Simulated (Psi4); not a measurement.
# SbH3 (SMILES [SbH3]): BHLYP/def2-TZVPP (core potential)

What is the vertical ionisation energy of SbH3 at BHLYP/def2-TZVPP (core potential)? 

The calculation is run with Psi4 1.11.

**1. The system as given**

The species is SbH3 (4 atoms), meant as a singlet with charge 0. As SMILES, `[SbH3]`. The shape is that of a PBE0-D4/def2-TZVP optimisation.

Bond lengths: Sb1–H2 1.707 Å, Sb1–H3 1.707 Å, Sb1–H4 1.707 Å. Angles: H2–Sb1–H3 91.4°, H2–Sb1–H4 91.4°, H3–Sb1–H4 91.4°.

**2. Energy and forces at BHLYP/def2-TZVPP (core potential)**

job.json

```json
{
  "schema_name": "qcschema_input",
  "schema_version": 1,
  "molecule": {
    "schema_name": "qcschema_molecule",
    "schema_version": 2,
    "symbols": ["Sb", "H", "H", "H"],
    "geometry": [0.86228203, -0.58543715, -0.87777778, 1.59473988, 0.13643823, 2.18055498, -1.96361442, -1.8602464, 0.01681856, -0.49321852, 2.30905635, -1.31959575],
    "molecular_charge": 0,
    "molecular_multiplicity": 1,
    "fix_symmetry": "c1",
    "fix_com": true,
    "fix_orientation": true
  },
  "driver": "gradient",
  "model": {
    "method": "bhhlyp",
    "basis": "def2-TZVPP"
  },
  "keywords": {
    "reference": "rks",
    "puream": true,
    "e_convergence": 1e-09,
    "d_convergence": 1e-08,
    "scf_type": "pk",
    "dft_radial_points": 99,
    "dft_spherical_points": 590
  }
}
```

Started as:

```console
psi4 --qcschema job.json -n 1 --memory 2200MB
```

stdout (excerpt; [...] marks lines left out):

```text
[...]
    !!!  WARNING: ECP capability is in beta. Please check occupations closely.  !!!
[...]
  Running in c1 symmetry.
[...]
  Nuclear repulsion =   22.034308898789828
[...]
  Multiplicity = 1
[...]
  Nalpha       = 13
  Nbeta        = 13
[...]
    Number of basis functions: 92
[...]
   @RKS iter   1:  -241.76431752463279   -1.62630e+00   7.19523e-03 ADIIS/DIIS
[...]
   @RKS iter  10:  -241.95979414313004   -4.60432e-12   2.27724e-09 DIIS
[...]
    Orbital Energies [Eh]
    ---------------------
    Doubly Occupied:
       1A     -6.024609     2A     -4.192629     3A     -4.192629
       4A     -4.187596     5A     -1.427795     6A     -1.427795
       7A     -1.422747     8A     -1.422747     9A     -1.419440
      10A     -0.653875    11A     -0.394324    12A     -0.394316
      13A     -0.310388
[...]
  @RKS Final Energy:  -241.95979414313004
   => Energetics <=
    Nuclear Repulsion Energy =             22.0343088987898277
    One-Electron Energy =                -465.4903263367845057
    Two-Electron Energy =                 212.1852637382386320
    DFT Exchange-Correlation Energy =     -10.6890404433740134
    Empirical Dispersion Energy =           0.0000000000000000
    VV10 Nonlocal Energy =                  0.0000000000000000
    Total Energy =                       -241.9597941431300399
[...]
 Multipole Moments:
 ------------------------------------------------------------------------------------
     Multipole            Electronic (a.u.)      Nuclear  (a.u.)        Total (a.u.)
 ------------------------------------------------------------------------------------
 L = 1.  Multiply by 2.5417464519 to convert [e a0] to [Debye]
 Dipole X            :        -18.8671311           18.9703936            0.1032625
 Dipole Y            :         12.8097273          -12.8798063           -0.0700790
 Dipole Z            :         19.2059717          -19.3111111           -0.1051395
 Magnitude           :                                                    0.1631825
[...]
  -Total Gradient:
     Atom            X                  Y                   Z
    ------   -----------------  -----------------  -----------------
       1        0.004197880425    -0.002841371206    -0.004277251093
       2       -0.000221586613     0.000912356327     0.002606439808
       3       -0.002450405628    -0.000338762027     0.001253656333
       4       -0.001523866362     0.002267272924     0.000414647032
[...]
```

The result, in JSON:

```text
{
 "driver": "gradient",
 "model": {
  "method": "bhhlyp",
  "basis": "def2-TZVPP"
 },
 "success": true,
 "return_result": [0.004197880424528025, -0.0028413712061112206, -0.004277251092638976, -0.00022158661349134384, 0.0009123563270447103, 0.0026064398077701306, -0.002450405627949334, -0.00033876202653305293, 0.0012536563330566332, -0.0015238663624333702, 0.0022672729242351752, 0.000414647031809481],
 "properties": {
  "calcinfo_nbasis": 92,
  "calcinfo_nmo": 92,
  "calcinfo_nalpha": 13,
  "calcinfo_nbeta": 13,
  "calcinfo_natom": 4,
  "nuclear_repulsion_energy": 22.034308898789828,
  "return_energy": -241.95979414313004,
  "return_gradient": [0.004197880424528025, -0.0028413712061112206, -0.004277251092638976, -0.00022158661349134384, 0.0009123563270447103, 0.0026064398077701306, -0.002450405627949334, -0.00033876202653305293, 0.0012536563330566332, -0.0015238663624333702, 0.0022672729242351752, 0.000414647031809481],
  "scf_one_electron_energy": -465.4903263367845,
  "scf_two_electron_energy": 212.18526373823863,
  "scf_xc_energy": -10.689040443374013,
  "scf_dipole_moment": [0.1032625288150264, -0.07007899581925336, -0.10513948696040032],
  "scf_total_energy": -241.95979414313004,
  "scf_total_gradient": [0.004197880424528025, -0.0028413712061112206, -0.004277251092638976, -0.00022158661349134384, 0.0009123563270447103, 0.0026064398077701306, -0.002450405627949334, -0.00033876202653305293, 0.0012536563330566332, -0.0015238663624333702, 0.0022672729242351752, 0.000414647031809481],
  "scf_iterations": 10
 }
}
```

Run time: 18 s. Hardware: 1 thread of Intel Xeon Platinum 8259CL at 2.50GHz (Skylake/Cascade Lake), shared host; peak memory 0.89 GiB.

**3. The doublet cation: the energy at UBHLYP/def2-TZVPP (core potential)**

job.py

```python
import psi4

psi4.set_memory('2200 MB')
psi4.set_num_threads(1)
psi4.set_output_file('h3sb.out', False)

mol = psi4.geometry("""
1 2
Sb     0.456300    -0.309800    -0.464500
H      0.843900     0.072200     1.153900
H     -1.039100    -0.984400     0.008900
H     -0.261000     1.221900    -0.698300
units angstrom
symmetry c1
no_reorient
no_com
""")

psi4.set_options({
    'reference': 'uks',
    'puream': True,
    'e_convergence': 1e-09,
    'd_convergence': 1e-08,
    'scf_type': 'pk',
    'dft_radial_points': 99,
    'dft_spherical_points': 590,
    'maxiter': 100,
})

energy_value, wavefunction = psi4.energy('bhhlyp/def2-TZVPP', return_wfn=True)
psi4.oeprop(wavefunction, 'MULLIKEN_CHARGES', 'DIPOLE', 'QUADRUPOLE', title='BHHLYP')
print(f'bhhlyp/def2-TZVPP energy: {energy_value:.10f} Eh')
for k, v in sorted(psi4.core.scalar_variables().items()):
    print(f'{k:45s} {v:18.10f}')
```

Started as:

```console
python job.py
```

h3sb.out (excerpt; [...] marks lines left out):

```text
[...]
    !!!  WARNING: ECP capability is in beta. Please check occupations closely.  !!!
[...]
  Running in c1 symmetry.
[...]
  Nuclear repulsion =   22.034308890304267
[...]
  Multiplicity = 2
[...]
  Nalpha       = 13
  Nbeta        = 12
[...]
    Number of basis functions: 92
[...]
   @UKS iter   1:  -241.50421950536608   -1.40047e+00   5.71295e-03 ADIIS/DIIS
[...]
   @UKS iter  13:  -241.59728046235168   -1.24203e-11   3.90249e-09 DIIS
[...]
   @S^2 Observed:                7.545088421E-01
[...]
  @UKS Final Energy:  -241.59728046235168
   => Energetics <=
    Nuclear Repulsion Energy =             22.0343088903042670
    One-Electron Energy =                -457.9237858167211925
    Two-Electron Energy =                 204.8309103884467675
    DFT Exchange-Correlation Energy =     -10.5387139243815131
    Empirical Dispersion Energy =           0.0000000000000000
    VV10 Nonlocal Energy =                  0.0000000000000000
    Total Energy =                       -241.5972804623516765
[...]
 Multipole Moments:
 ------------------------------------------------------------------------------------
     Multipole            Electronic (a.u.)      Nuclear  (a.u.)        Total (a.u.)
 ------------------------------------------------------------------------------------
 L = 1.  Multiply by 2.5417464519 to convert [e a0] to [Debye]
 Dipole X            :        -18.1282785           18.9703937            0.8421152
 Dipole Y            :         12.3080689          -12.8798064           -0.5717375
 Dipole Z            :         18.4538540          -19.3111113           -0.8572573
 Magnitude           :                                                    1.3307636
 L = 2.  Multiply by 1.3450342976 to convert [e a0^2] to [Debye ang]
 Quadrupole XX       :        -39.4298670           23.7434383          -15.6864287
 Quadrupole XY       :          8.1880565           -8.8791538           -0.6910973
[...]
  Mulliken Charges: (a.u.)
   Center  Symbol    Alpha    Beta     Spin     Total
       1    SB    11.44458 10.74335  0.70123  0.81207
       2     H     0.51847  0.41889  0.09958  0.06264
       3     H     0.51847  0.41888  0.09959  0.06265
       4     H     0.51847  0.41888  0.09959  0.06264
   Total alpha = 13.00000, Total beta = 12.00000, Total charge =  1.00000
```

On the terminal:

```text
bhhlyp/def2-TZVPP energy: -241.5972804624 Eh
CURRENT ENERGY                                   -241.5972804624
CURRENT REFERENCE ENERGY                         -241.5972804624
DD SOLVATION ENERGY                                 0.0000000000
DFT FUNCTIONAL TOTAL ENERGY                      -241.5972804624
DFT TOTAL ENERGY                                 -241.5972804624
DFT VV10 ENERGY                                     0.0000000000
DFT XC ENERGY                                     -10.5387139244
GRID ELECTRONS ALPHA                               12.9999999688
GRID ELECTRONS BETA                                11.9999999968
GRID ELECTRONS TOTAL                               24.9999999655
NUCLEAR REPULSION ENERGY                           22.0343088903
ONE-ELECTRON ENERGY                              -457.9237858167
PCM POLARIZATION ENERGY                             0.0000000000
PE ENERGY                                           0.0000000000
SCF ITERATION ENERGY                             -241.5972804624
SCF ITERATIONS                                     13.0000000000
SCF TOTAL ENERGY                                 -241.5972804624
TWO-ELECTRON ENERGY                               204.8309103884
XC GRID RADIAL POINTS                              99.0000000000
XC GRID SPHERICAL POINTS                          590.0000000000
XC GRID TOTAL POINTS                           223282.0000000000
```

Wall time 19 s (1 thread of Intel Xeon Platinum 8259CL at 2.50GHz (Skylake/Cascade Lake), shared host); peak memory 0.89 GiB.

**4. Outcome**

At BHLYP/def2-TZVPP (core potential):

| quantity | value |
| --- | --- |
| singlet SbH3: total energy | -241.95979 Eh |
| singlet SbH3: dipole moment | 0.41 D |
| singlet SbH3: HOMO energy | -8.45 eV |
| singlet SbH3: LUMO energy | 0.62 eV |
| singlet SbH3: HOMO–LUMO gap | 9.06 eV |
| singlet SbH3: largest force on an atom | 0.341 eV/Å |
| doublet cation: total energy | -241.59728 Eh |
| doublet cation: HOMO energy (highest over α and β) | -16.64 eV |
| doublet cation: LUMO energy (lowest over α and β) | -11.34 eV |
| doublet cation: ⟨S²⟩ | 0.755 |
| vertical ionisation energy (to the doublet cation) | 9.864 eV |

**Reading.** The vertical ionisation energy comes to 9.86 eV (952 kJ/mol). The largest force (singlet SbH3) is 0.34 eV/Å: the shape isn't a stationary point for this species at this level. −ε(HOMO) before ionisation, 8.45 eV, is 1.42 eV below this ionisation energy.
